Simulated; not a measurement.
# In3F7: further runs on a relaxed guess, part 3 of 3

The task, for In3F7: compute bands, density of states and charges, tighten the relaxation and test it by its phonons.

DFT PBE, scalar-relativistic, plane waves, PAW. The steps go on from the part before.

### 4 Phonons at the zone centre

Contents of input.yaml:

```yaml
crystal:
  lattice:
    - [3.157331581, 1.8228862382, 8.7702377088]
    - [-3.157331581, 1.8228862382, 8.7702377088]
    - [0.0, -3.6457724764, 8.7702377088]
  atoms:
    - { symbol: In, position: [0.4172533858, 0.4172533858, 0.4172533858] }
    - { symbol: In, position: [0.5827466142, 0.5827466142, 0.5827466142] }
    - { symbol: In, position: [0.0, 0.0, 0.0] }
    - { symbol: F, position: [0.5, 0.5, 0.5] }
    - { symbol: F, position: [0.2049886517, 0.2049886517, 0.7299637648] }
    - { symbol: F, position: [0.7299637648, 0.2049886517, 0.2049886517] }
    - { symbol: F, position: [0.2049886517, 0.7299637648, 0.2049886517] }
    - { symbol: F, position: [0.7950113483, 0.2700362352, 0.7950113483] }
    - { symbol: F, position: [0.2700362352, 0.7950113483, 0.7950113483] }
    - { symbol: F, position: [0.7950113483, 0.7950113483, 0.2700362352] }
basis:
  ecutwfc: 420
kpoints:
  mp_grid: { grid: [6, 6, 6] }
hamiltonian:
  xc: pbe
scf:
  occupations: { method: fermi_dirac, width: 0.15 }
output:
  eigenvalues: true
phonons:
  method: dfpt
  eigenvectors: true
```

On the command line:

```console
> dft run input.yaml --threads 1 --pin off --max-ram 2560MiB --backend cpu --events-out ev --progress --plain --runs-dir out
```

Output:

```text
Warning: RAYON_NUM_THREADS=1 ignored (pool sized by the plan → 1); use --threads N
band count auto-derived: 56 (N_el = 88.0; filled up to band 44; 54 by the electrons, moments and atoms)
zone centre: on kpoints.mp_grid the ground state, and the responses unless they are solved on pairs of k-points, stand on 68 of the mesh's 216 k-points, reduced under 2 symmetry operations, with k and −k counted as one. Each operation leaves every solved displacement unchanged or reverses it
Engine: dft, aarch64-unknown-linux-gnu
Pseudopotentials: kind: paw
Pseudopotential: In, paw, valence charge 13, recommended cutoff 420 eV (normal), In.paw
Pseudopotential: F, paw, valence charge 7, recommended cutoff 420 eV (normal), F.paw
Functional definition: PBE
  parameter kappa = 0.804
  parameter beta = 0.06672455060314922
  exchange = pbe_x(kappa = kappa, mu = beta*pi^2/3)
  correlation = pbe_c(beta = beta)
Crystal: 10 atoms, lattice volume = 302.860 Å³
Basis set: ecut = 420 eV, 5921 PW (Γ), exchange–correlation on 128×128×128 points (8 copies of the dense FFT grid, shifted against one another)
Bands: 56, of which v1, the nominal top of the filled ones, is band 44 counted from 1 (43 counted from 0)
Symmetry: 12 space group operations
k-points: 68 of 216 (irreducible under 2 space group operations, time reversal used)
Non-local potential: In, projectors of the file, l = 0: 2, l = 1: 2, l = 2: 2, l = 3: 2
Non-local potential: F, projectors of the file, l = 0: 2, l = 1: 2, l = 2: 1
PAW form: soft (Blöchl's): semilocal exchange-correlation on the pseudo side does not see the compensation charge
PAW one-centre angular grid: In, 590 points (default); XC on 64 Gauss nodes
PAW one-centre angular grid: F, 110 points (default); XC on 64 Gauss nodes
Initial density: superposition of atomic densities (neutral atoms: chi_scale 0, normalization atom), corrected by the library's trained network
Initial wavefunctions: pseudopotential atomic-orbital guess
Functional: x = pbe(κ = 0.804, μ = 0.2195149727645171), c = pbe(β = 0.06672455060314922)
SCF iter   1: F=—  HF=-22454.466402 eV  |F-HF|=—  |Δ(HF+E_count)|=         —  Δρ=3.88e-3  dr2=3.89e-2  ethr=1.77e-3  ⟨swp⟩=5.9  Hψ=14525  notcnv=0  defer=47
preconditioner: auto → LDOS  [metal: Δε(μ)=0.029 eV  Ē_g=16.240 eV  σ=0.150 eV  W_gap=0.05  n_scr=54 (ndim 8)  ℏωp=20.0 eV  f_vac=0.482  D(μ)=1.35/eV (n_scr^D=2)  β→1.0]
SCF iter   2: F=—  HF=-22454.463173 eV  |F-HF|=—  |Δ(HF+E_count)|=   3.23e-3  Δρ=2.56e-3  dr2=1.81e-2  ethr=4.43e-5  ⟨swp⟩=2.0  Hψ=7973  notcnv=0  defer=250
SCF iter   3: F=—  HF=-22454.458187 eV  |F-HF|=—  |Δ(HF+E_count)|=   4.99e-3  Δρ=5.35e-4  dr2=1.07e-3  ethr=2.06e-5  ⟨swp⟩=2.0  Hψ=6929  notcnv=0  defer=250
SCF iter   4: F=—  HF=-22454.458005 eV  |F-HF|=—  |Δ(HF+E_count)|=   1.81e-4  Δρ=1.63e-4  dr2=6.07e-5  ethr=1.22e-6  ⟨swp⟩=2.0  Hψ=6415  notcnv=0  defer=250
SCF iter   5: F=—  HF=-22454.458010 eV  |F-HF|=—  |Δ(HF+E_count)|=   4.52e-6  Δρ=4.99e-5  dr2=5.27e-6  ethr=6.90e-8  ⟨swp⟩=2.5  Hψ=6454  notcnv=0  defer=250
SCF iter   6: F=—  HF=-22454.458059 eV  |F-HF|=—  |Δ(HF+E_count)|=   4.91e-5  Δρ=6.65e-6  dr2=9.89e-8  ethr=5.99e-9  ⟨swp⟩=2.0  Hψ=6327  notcnv=0  defer=246
SCF iter   7: F=—  HF=-22454.458059 eV  |F-HF|=—  |Δ(HF+E_count)|=   3.00e-7  Δρ=1.43e-6  dr2=3.17e-9  ethr=1.12e-10  ⟨swp⟩=2.0  Hψ=6031  notcnv=0  defer=246
SCF iter   8: F=—  HF=-22454.458059 eV  |F-HF|=—  |Δ(HF+E_count)|=   1.38e-8  Δρ=3.62e-7  dr2=2.66e-10  ethr=3.61e-12  ⟨swp⟩=2.0  Hψ=6577  notcnv=0  defer=246
SCF iter   9: F=-22454.458059 eV  HF=-22454.458059 eV  |F-HF|=4.73e-11  |Δ(HF+E_count)|=  1.46e-10  Δρ=6.77e-8  dr2=7.52e-12  ethr=1.00e-12  ⟨swp⟩=11.7  Hψ=22222  notcnv=0
SCF 1 converged in 9 iterations: F = -22454.458059 eV  dr2 = 7.52e-12
DFPT response loops at Γ: preconditioner auto → none (partly filled bands, converged f_vac=0.481); β = 0.50; Broyden in place of MSR1
the run's response loops start from zero, take more passes and end by a threshold: the memory limit or budget leaves too little room for the subspace of the ground state's own states beside the solves, or none could be made (phonons.method)
```

Wall time 47 min (1 thread of Arm Neoverse V1, shared host).

Time ran out before the run ended; nothing from it is used below.

### 5 Results

What follows sums up all 3 parts.

| quantity | value |
| --- | --- |
| gap | none (metal) |
| states at the Fermi level | 0.31 per eV per cell |
| Bader charges | In +1.58 to +2.09, F -0.75 e |

In words: Bands cross the Fermi level: a metal at this level of theory. Of the projected weight within 0.25 eV of the Fermi level, the largest part is In 5s (66 %) and F 2p (18 %). Bader charges reach 2.1 e, so charge transfer in this metal is strong. The final runs have no spin polarisation, so no magnetic state was tried and one may lie lower.
